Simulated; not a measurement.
# CH5BO3: the cost of one run

The runs use an electronic-structure code, Gaussian basis; PBE0-D4/def2-TZVP structures, single points in def2-TZVPP, no counterpoise correction.

Levels: SPW92, PBE-D4, BLYP-D4, r2SCAN-D4, B97M-V, PBE0-D4, B3LYP-D4, r2SCAN0-D4, BHLYP-D4, CAM-B3LYP-D4, wB97X-V, wB97M-V, B2PLYP, PBE-QIDH, RPA on PBE, Hartree-Fock, MP2, CCSD, CCSD(T).

Cores are frozen in the correlated methods. B3LYP uses VWN-RPA correlation. B2PLYP carries no dispersion term here.

94 further runs of the same task are left out: 94 set aside as unsound or not needed. Runs told in other sessions of the task aren't counted.

## (1) Where the work starts

The complex: 12 atoms, charge 0, spin multiplicity 1.

Atoms are counted from 1 here; the program's logs count them from 0.

Bond lengths: B1–O2 1.363 Å, B1–O4 1.365 Å, B1–O5 1.367 Å, O2–C3 1.414 Å, C3–H8 1.090 Å, C3–H9 1.093 Å, C3–H10 1.093 Å, O4–H11 0.960 Å, O5–H12 0.960 Å, H6–H7 0.748 Å. Angles: O2–B1–O4 120.4°, O2–B1–O5 119.6°, O4–B1–O5 120.0°, B1–O2–C3 120.2°, O2–C3–H8 107.6°, O2–C3–H9 111.2°, O2–C3–H10 111.2°, H8–C3–H9 109.2°, H8–C3–H10 109.2°, H9–C3–H10 108.5°, B1–O4–H11 111.8°, B1–O5–H12 111.9°.

As a file:

```xyz
12
charge 0, multiplicity 1
B    -0.73043    0.55650    0.17788
O     0.26390   -0.34302   -0.06490
C    -0.00172   -1.73026   -0.00809
O    -1.99183    0.12785    0.47711
O    -0.45982    1.89555    0.12084
H     2.42932    1.11013   -0.57624
H     2.80508    1.75135   -0.66435
H     0.92075   -2.25286   -0.26153
H    -0.32023   -2.03013    0.99362
H    -0.78195   -2.01323   -0.71920
H    -2.59224    0.86189    0.62363
H     0.45925    2.06622   -0.09877
```

Its parts: CH₅BO₃ holds atoms 1, 2, 3, 4, 5, 8, 9, 10, 11, 12; H₂ holds atoms 6, 7. Each part counts its atoms afresh in its own runs.

## (2) Relaxing CH₅BO₃ alone

relax-a/in.yaml

```yaml
crystal:
  periodic: [false, false, false]
  atoms:
    - {symbol: B, position_ang: [-0.730427, 0.556500, 0.177884]}
    - {symbol: O, position_ang: [0.263903, -0.343015, -0.064902]}
    - {symbol: C, position_ang: [-0.001717, -1.730256, -0.008091]}
    - {symbol: O, position_ang: [-1.991831, 0.127849, 0.477113]}
    - {symbol: O, position_ang: [-0.459825, 1.895546, 0.120841]}
    - {symbol: H, position_ang: [0.920754, -2.252856, -0.261529]}
    - {symbol: H, position_ang: [-0.320228, -2.030127, 0.993619]}
    - {symbol: H, position_ang: [-0.781947, -2.013233, -0.719202]}
    - {symbol: H, position_ang: [-2.592236, 0.861885, 0.623627]}
    - {symbol: H, position_ang: [0.459253, 2.066220, -0.098773]}
basis:
  gaussian: {orbitals: def2-TZVP}
hamiltonian: {xc: pbe0, dispersion: d4}
relax: {f_tol: 0.005, max_steps: 200}
```

Run with:

```
dft run in.yaml --threads 8 --pin off --events-out ev --progress --plain --max-ram 19148MiB
```

**Question.** How long does this run take on 8 threads of Intel Xeon 6975P-C, shared host?

About 4.8 s.
